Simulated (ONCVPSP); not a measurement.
# Cobalt: generating and testing an ONCV potential

Aim: build the potential from the settings below, then test how well it stands in for the atom: other configurations, scattering, ghost states and the plane-wave cutoff that it needs.

Method: ONCVPSP 4.0.1.1 (patched build), PBEsol, scalar-relativistic.

### Step 1. The atom and the settings

The settings as typed:

- element: cobalt (Co, Z = 27)
- type: optimised norm-conserving Vanderbilt (ONCV)
- frozen core: [Ar]
- valence charge: 9
- reference configuration: 3d7 4s2
- partial waves: 4s: rc 2.20 bohr, ncon 5, nbas 10, qcut 2.4 1/bohr, 2 projectors, debl 2.1 Ha; p scattering state at 0.23 Ha: rc 2.15 bohr, ncon 4, nbas 9, qcut 3 1/bohr, 2 projectors, debl 0.6 Ha; 3d: rc 0.85 bohr, ncon 4, nbas 9, qcut 13.1 1/bohr, 2 projectors, debl 2.3 Ha
- local potential: polynomial inside 0.80 bohr (lpopt 3, dvloc0 0 Ha)
- core correction: Teter function, fcfact 2, rcfact 1.3

The nodes and maxima of the atom's own shells, from an earlier all-electron run, set the scale for the radii.

All-electron outer shells of the reference configuration (PBEsol, scalar-relativistic, ld1.x):

```json
{"shell": "3p", "level (eV)": "-65.51", "outermost node (bohr)": "0.28", "outermost maximum (bohr)": "0.68"}
{"shell": "3d", "level (eV)": "-8.23", "outermost node (bohr)": "–", "outermost maximum (bohr)": "0.66"}
{"shell": "4s", "level (eV)": "-5.49", "outermost node (bohr)": "0.96", "outermost maximum (bohr)": "2.32"}
{"shell": "4p", "level (eV)": "-1.25", "outermost node (bohr)": "1.05", "outermost maximum (bohr)": "3.21"}
```

### Step 2. Generating the potential

Input file Co.dat:

```
# ATOM AND REFERENCE CONFIGURATION
# atsym  z   nc   nv     iexc    psfile
  Co 27.00    5    2  -116133      upf
#
#   n    l    f
    1    0    2.00
    2    0    2.00
    2    1    6.00
    3    0    2.00
    3    1    6.00
    3    2    7.00
    4    0    2.00
#
# PSEUDOPOTENTIAL AND OPTIMIZATION
# lmax
    2
#
#   l,   rc,      ep,       ncon, nbas, qcut
    0    2.20    0.00    5   10    2.40
    1    2.15    0.23    4    9    3.00
    2    0.85    0.00    4    9   13.10
#
# LOCAL POTENTIAL
# lloc, lpopt,  rc(5),   dvloc0
    4    3    0.80    0.00
#
# VANDERBILT-KLEINMAN-BYLANDER PROJECTORs
# l, nproj, debl
    0    2    2.10
    1    2    0.60
    2    2    2.30
#
# MODEL CORE CHARGE
# icmod, fcfact, rcfact
    3    2.00    1.30
#
# LOG DERIVATIVE ANALYSIS
# epsh1, epsh2, depsh
   -2.00    5.00    0.02
#
# OUTPUT GRID
# rlmax, drl
    6.00    0.01
#
# TEST CONFIGURATIONS
# ncnf
    4
# nvcnf
#   n    l    f
    2
    3    2    7.00
    4    0    1.00
#
    2
    3    2    7.00
    4    0    0.00
#
    2
    3    2    6.00
    4    0    0.00
#
    2
    3    2    7.00
    4    0    1.50
#
```

Run with:

```bash
$ oncvpsp.x < Co.dat > Co.out
```

The output, Co.out (without the consistency checks and plot data):

```text
ONCVPSP  (Optimized Norm-Conservinng Vanderbilt PSeudopotential)
scalar-relativistic version 4.0.1.1, modified

#   n    l    f        energy (Ha)
    1    0    2.00    -2.7876397E+02
    2    0    2.00    -3.3003638E+01
    2    1    6.00    -2.8276911E+01
    3    0    2.00    -3.7534896E+00
    3    1    6.00    -2.4074667E+00
    3    2    7.00    -3.0244096E-01
    4    0    2.00    -2.0173199E-01

Reference configufation results
  iterations    31
  all-electron total energy (Ha)   -1.39190198D+03

Begin loop to  construct optimized pseudo wave functions
and semi-local pseudopoentials for all angular momenta

   Wellstate for l =  0  n =  6
     eigenvalue =   1.8983
     asymptotic potential =   2.3983
     half-point radius =  4.3293

Calculating optimized projector #   1

 for l=   0

    Fraction of norm inside rc  0.303293
    Optimizing pswf for qcut=   2.41 a_B^-1,  ecut=   2.90 Ha
    Residual kinetic energy error=  6.85D-03 Ha

    Energy error per electron        Cutoff
         Ha          eV             Ha
         0.01000     0.27211        2.52
         0.00100     0.02721       11.74
         0.00010     0.00272       52.91
         0.00001     0.00027       61.79

Calculating optimized projector #   2

 for l=   0

    Fraction of norm inside rc  0.132811
    Optimizing pswf for qcut=   2.41 a_B^-1,  ecut=   2.90 Ha
    Residual kinetic energy error=  1.62D-01 Ha

    Energy error per electron        Cutoff
         Ha          eV             Ha
         0.01000     0.27211        7.01
         0.00100     0.02721       20.79
         0.00010     0.00272       50.77
         0.00001     0.00027       61.40

WARNING wellstate: moderately localized bound state found for n= 4 l=  1
WARNING scattering state with energy  0.05000000
WARNING will be used for the first projector

   Wellstate for l =  1  n =  4
     eigenvalue =   0.0500
     asymptotic potential =   0.5500
     half-point radius =  4.6212

   Wellstate for l =  1  n =  5
     eigenvalue =   0.6500
     asymptotic potential =   1.1500
     half-point radius =  5.2550

Calculating optimized projector #   1

 for l=   1

    Fraction of norm inside rc  0.210497
    Optimizing pswf for qcut=   2.99 a_B^-1,  ecut=   4.48 Ha
    Residual kinetic energy error=  4.28D-04 Ha

    Energy error per electron        Cutoff
         Ha          eV             Ha
         0.01000     0.27211        1.10
         0.00100     0.02721        3.51
         0.00010     0.00272        8.87
         0.00001     0.00027       29.62

Calculating optimized projector #   2

 for l=   1

    Fraction of norm inside rc  0.193348
    Optimizing pswf for qcut=   2.99 a_B^-1,  ecut=   4.48 Ha
    Residual kinetic energy error=  2.44D-03 Ha

    Energy error per electron        Cutoff
         Ha          eV             Ha
         0.01000     0.27211        1.91
         0.00100     0.02721       15.86
         0.00010     0.00272       69.01
         0.00001     0.00027       79.63

   Wellstate for l =  2  n =  4
     eigenvalue =   1.9976
     asymptotic potential =   2.4976
     half-point radius =  2.0607

Calculating optimized projector #   1

 for l=   2

    Fraction of norm inside rc  0.449579
    Optimizing pswf for qcut=  13.11 a_B^-1,  ecut=  85.94 Ha
    Residual kinetic energy error=  2.30D-03 Ha

    Energy error per electron        Cutoff
         Ha          eV             Ha
         0.01000     0.27211       74.99
         0.00100     0.02721      127.10
         0.00010     0.00272      408.90
         0.00001     0.00027      521.10

Calculating optimized projector #   2

 for l=   2

    Fraction of norm inside rc  0.126490
    Optimizing pswf for qcut=  13.11 a_B^-1,  ecut=  85.94 Ha
    Residual kinetic energy error=  1.76D-03 Ha

    Energy error per electron        Cutoff
         Ha          eV             Ha
         0.01000     0.27211       73.76
         0.00100     0.02721       90.23
         0.00010     0.00272      195.01
         0.00001     0.00027      399.79

Construct Vanderbilt / Kleinmman-Bylander projectors

B matrix Hermiticity error, ll=   0
   1   2   -8.4668E-05

  Orthonormal projector coefficients  1.0055E+01  1.1952E+00

B matrix Hermiticity error, ll=   1
   1   2    1.9529E-05

  Orthonormal projector coefficients  8.3594E+00  1.8140E+00

B matrix Hermiticity error, ll=   2
   1   2    3.5365E-04

  Orthonormal projector coefficients -1.8880E+01 -7.1723E+00

Model core correction analysis
  based on d2Exc/dn_idn_j

d2excae - all-electron derivatives

   -2.612474D-02   -7.052693D-03
   -7.050975D-03   -3.229030D-02

d2excps - pseudofunction derivatives with no core correction

   -4.854282D-02   -7.932469D-03
   -7.930689D-03   -3.259092D-02

rms 2nd derivative error    1.122730E-02

rmatch, rhocmatch    1.1505    3.1272

Teter function model core charge with specified parameters

d2excps - pseudofunction derivatives with core correction

   -4.253004D-02   -7.641742D-03
   -7.639957D-03   -3.261809D-02

rms 2nd derivative error    8.214854E-03

Pseudoatom total energy  -28.947790

Diagnostic tests using Vanderbilt-Kleinman-Bylander pseudopotentials
  1 or more projectors used as specified by nproj input data

   l    rcore       rmatch      e in        delta e   norm test  slope test

   0   2.2083127   2.2753618  -0.2017320  -0.0000005   1.0000202   0.9999736
   0   2.2083127   2.2753618   1.8982680   0.0000046   1.0001660   1.0001660

   1   2.1560987   2.2215626   0.0500000   0.0000018   1.0000437   1.0000437
   1   2.1560987   2.2215626   0.6500000   0.0000007   1.0007601   1.0007601

   2   0.8530640   0.8789649  -0.3024410   0.0000251   1.0001325   1.0001118
   2   0.8530640   0.8789649   1.9975590  -0.0000113   1.0003946   1.0003946

 Testing for bound ghosts
   n   l    E NL Schr. Eq   E Basis Diag.   E Cutoff

       0                       -2.446752     91.35  WARNING - GHOST(-)
   1   0       -0.201733       -0.195798     91.35

   2   1       -0.045844       -0.010034     84.44

   3   2       -0.302416       -0.245728    607.95

 Testing for highly-localized positive-energy ghosts
       l    <radius>/rc     E Basis Diag.   E Cutoff

       1        0.295110        0.678831     84.44  WARNING - GHOST(+)

Test configuration 0

   n   l     f        eae           eps        diff
   1   0  2.0000 -278.76397181
   2   0  2.0000  -33.00363803
   2   1  6.0000  -28.27691133
   3   0  2.0000   -3.75348965
   3   1  6.0000   -2.40746673
   3   2  7.0000   -0.30244096   -0.30241587    2.51D-05
   4   0  2.0000   -0.20173199   -0.20173253   -5.35D-07

    Total energies and differences
      AE_ref= -1.39190198D+03  AE_tst= -1.39190198D+03  dif=  0.00D+00
      PS_ref= -2.89477902D+01  PS_tst= -2.89477902D+01  dif=  7.11D-15
      PSP excitation error= -7.11D-15

Test configuration 1

   n   l     f        eae           eps        diff
   1   0  2.0000 -279.09026526
   2   0  2.0000  -33.32272460
   2   1  6.0000  -28.59660549
   3   0  2.0000   -4.07783580
   3   1  6.0000   -2.73232393
   3   2  7.0000   -0.62431928   -0.62249648    1.82D-03
   4   0  1.0000   -0.46887389   -0.46919362   -3.20D-04

    Total energies and differences
      AE_ref= -1.39190198D+03  AE_tst= -1.39156955D+03  dif=  3.32D-01
      PS_ref= -2.89477902D+01  PS_tst= -2.86151531D+01  dif=  3.33D-01
      PSP excitation error= -2.06D-04

Test configuration 2

   n   l     f        eae           eps        diff
   1   0  2.0000 -279.46978424
   2   0  2.0000  -33.69111342
   2   1  6.0000  -28.96592460
   3   0  2.0000   -4.45274465
   3   1  6.0000   -3.10755214
   3   2  7.0000   -0.99352301   -0.98804827    5.47D-03

    Total energies and differences
      AE_ref= -1.39190198D+03  AE_tst= -1.39095592D+03  dif=  9.46D-01
      PS_ref= -2.89477902D+01  PS_tst= -2.80015746D+01  dif=  9.46D-01
      PSP excitation error= -1.56D-04

Test configuration 3

   n   l     f        eae           eps        diff
   1   0  2.0000 -280.20169538
   2   0  2.0000  -34.44499710
   2   1  6.0000  -29.71778738
   3   0  2.0000   -5.16071009
   3   1  6.0000   -3.80682645
   3   2  6.0000   -1.65852407   -1.66675945   -8.24D-03

    Total energies and differences
      AE_ref= -1.39190198D+03  AE_tst= -1.38963893D+03  dif=  2.26D+00
      PS_ref= -2.89477902D+01  PS_tst= -2.66845879D+01  dif=  2.26D+00
      PSP excitation error= -1.47D-04

Test configuration 4

   n   l     f        eae           eps        diff
   1   0  2.0000 -278.91962058
   2   0  2.0000  -33.15617285
   2   1  6.0000  -28.42970883
   3   0  2.0000   -3.90847349
   3   1  6.0000   -2.56271023
   3   2  7.0000   -0.45652543   -0.45573089    7.95D-04
   4   0  1.5000   -0.33105093   -0.33122791   -1.77D-04

    Total energies and differences
      AE_ref= -1.39190198D+03  AE_tst= -1.39176922D+03  dif=  1.33D-01
      PS_ref= -2.89477902D+01  PS_tst= -2.88149665D+01  dif=  1.33D-01
      PSP excitation error= -5.60D-05
```

It took 4.1 s on 1 thread of Intel Xeon Platinum 8488C, shared host.

The projector energies used in the p channel were 0.050, 0.650 Ha; the program set a typed value aside.

All-electron and pseudo partial waves u(r) = r·R(r), from the program's wave files:

```tsv
r (bohr)	4s AE	4s PS	3d AE	3d PS
0.110	0.0995	0.0157	0.1006	0.0332
0.220	0.1364	0.0341	0.3737	0.2146
0.330	-0.0447	0.0557	0.6415	0.5356
0.440	-0.2056	0.0784	0.8261	0.8368
0.550	-0.2726	0.1016	0.9230	0.9902
0.660	-0.2548	0.1271	0.9518	0.9914
0.770	-0.1817	0.1578	0.9359	0.9386
0.880	-0.0801	0.1942	0.8941	0.8940
0.990	0.0309	0.2338	0.8390	0.8389
1.100	0.1398	0.2737	0.7784	0.7783
1.210	0.2401	0.3142	0.7170	0.7169
1.320	0.3287	0.3582	0.6574	0.6574
1.430	0.4046	0.4080	0.6011	0.6010
1.540	0.4677	0.4616	0.5486	0.5486
1.650	0.5191	0.5130	0.5003	0.5002
1.760	0.5596	0.5566	0.4560	0.4560
1.870	0.5904	0.5895	0.4157	0.4157
1.980	0.6127	0.6125	0.3790	0.3790
2.090	0.6275	0.6275	0.3457	0.3456
2.200	0.6358	0.6358	0.3154	0.3153
2.310	0.6387	0.6386	0.2878	0.2878
2.420	0.6367	0.6367	0.2627	0.2627
2.530	0.6308	0.6308	0.2399	0.2399
2.640	0.6216	0.6216	0.2191	0.2191
2.750	0.6096	0.6095	0.2002	0.2002
2.860	0.5953	0.5953	0.1829	0.1829
```

Densities times 4π (e/bohr³); a dash where the program caps the true core:

```tsv
r (bohr)	pseudo valence	true core	model core
0.110	0.6779	–	6.148
0.330	18.49	126.8	5.358
0.550	22.76	36.59	4.055
0.770	10.48	18.67	2.643
0.990	5.139	6.972	1.464
1.210	2.593	2.305	0.673
1.430	1.4	0.7325	0.2471
1.650	0.8368	0.2309	0.0674
1.870	0.5447	0.07318	0.01158
2.090	0.3717	0.02345	0.0006979
2.310	0.2615	0.007603	3.619e-05
2.530	0.1873	0.002493	0.0001274
2.750	0.1354	0.0008263	3.801e-05
```

### Step 3. Transferability, from the output's test configurations

Excitation and ionisation energies from 3d7 4s2, with the error of the potential.

```tsv
valence configuration	charge	ΔE all-electron (eV)	error AE − PS (meV)
3d7 4s1	+1	9.046	-5.6
3d7 4s0	+2	25.744	-4.2
3d6 4s0	+3	61.581	-4.0
3d7 4s1.5	+0.5	3.613	-1.5
```

### Step 4. Scattering by logarithmic derivatives

Taken from the files of the generation run. The phase is arctan(r·R′/R) of the radial function R, unwrapped, with energies in Ha. A pole is an energy at which the radial function vanishes at the test radius. The pseudo phase is shifted by a multiple of π to meet the all-electron one at the reference energy. Levels narrower than the energy grid can be missing from the poles. The last column is the largest difference on the grid between −0.5 and +0.5 Ha.

```tsv
channel	radius (bohr)	reference (Ha)	poles AE	poles PS	window around the reference with phases within 0.05 rad (Ha)	largest difference near zero (rad)
s	2.23	-0.20	1.34	1.34	below 3.3	0.000
p	2.18	0.05	2.11	0.66, 2.14	below 0.7	0.002
d	0.86	-0.30	4.01	4.01	the whole range	0.000
```

Phases (rad) along the scan:

```tsv
E (Ha)	p AE	p PS	d AE	d PS
-1.98	1.290	1.260	-0.160	-0.160
-1.62	1.229	1.214	-0.365	-0.365
-1.26	1.154	1.144	-0.559	-0.559
-0.90	1.035	1.029	-0.730	-0.730
-0.54	0.808	0.804	-0.875	-0.875
-0.18	0.296	0.295	-0.995	-0.995
0.18	-0.542	-0.542	-1.094	-1.094
0.54	-1.060	-1.061	-1.176	-1.176
0.90	-1.292	-4.432	-1.245	-1.245
1.26	-1.415	-4.554	-1.303	-1.303
1.62	-1.493	-4.632	-1.353	-1.353
1.98	-1.552	-4.689	-1.396	-1.396
2.34	-1.602	-4.739	-1.434	-1.434
2.70	-1.652	-4.787	-1.469	-1.469
3.06	-1.708	-4.843	-1.500	-1.500
3.42	-1.783	-4.924	-1.528	-1.528
3.78	-1.909	-5.077	-1.555	-1.555
4.14	-2.192	-5.542	-1.580	-1.580
4.50	-3.060	-6.911	-1.604	-1.604
4.86	-4.024	-7.470	-1.627	-1.627
```

### Step 5. Plane-wave cutoff and ghosts

Read off the output, the cutoffs (Ha) at which the residual kinetic energy of the hardest occupied pseudo-wave falls to 1 and 0.1 mHa per electron: 127 Ha and 409 Ha.

The program's own ghost test: GHOST(-) flagged for s at -66.6 eV; GHOST(+) flagged for p at 18.5 eV.

Cutoff (Ha) at which the first wave of each channel reaches a given error (Ha per electron):

```tsv
error	s	p	d
1.0e-02	2.5	1.1	75.0
3.2e-03	4.0	1.8	83.2
1.0e-03	11.7	3.5	127.1
3.2e-04	34.3	4.9	327.9
1.0e-04	52.9	8.9	408.9
3.2e-05	58.1	16.8	437.6
1.0e-05	61.8	29.6	521.1
```

### Step 6. Summary of results

| quantity | value |
| --- | --- |
| cutoffs for 1 and 0.1 mHa per electron, occupied waves | 127 Ha and 409 Ha |
| bound ghosts | s at -66.58 eV |
| GHOST(+) flags | p at 18 eV |
| largest test error (AE − PS) | -5.6 meV, for 3d7 4s1 |
| largest phase difference near zero energy, channels read | 0.002 rad |
| rms error of d²Exc/dn², without and with the model core | 11.23 and 8.21 mHa |
| projector energies reset by the program | p: 0.050, 0.650 Ha |

In words: A bound ghost (s) makes it unfit for use: electrons can fall into a state that the atom doesn't have. The worst unpolarised test, 3d7 4s1, is off by 5.6 meV on 9.0 eV; by total energies transferability rates as good. Atomic tests can pass in spite of a ghost, since they solve only for the levels asked. By its cutoff, 127 Ha for the looser tolerance, it is very hard. The tighter tolerance needs 409 Ha, and converged work needs a cutoff nearer that. At the looser tolerance the 3d wave is the slowest; 4s needs 12 Ha. Near zero energy the phases of the channels with partial waves agree within 0.002 rad. The pseudo curves have a pole with no partner nearby in the atom's: p at 0.66 Ha. At positive energy that is a spurious or a displaced resonance. The program also flags highly localised states, GHOST(+) (p).
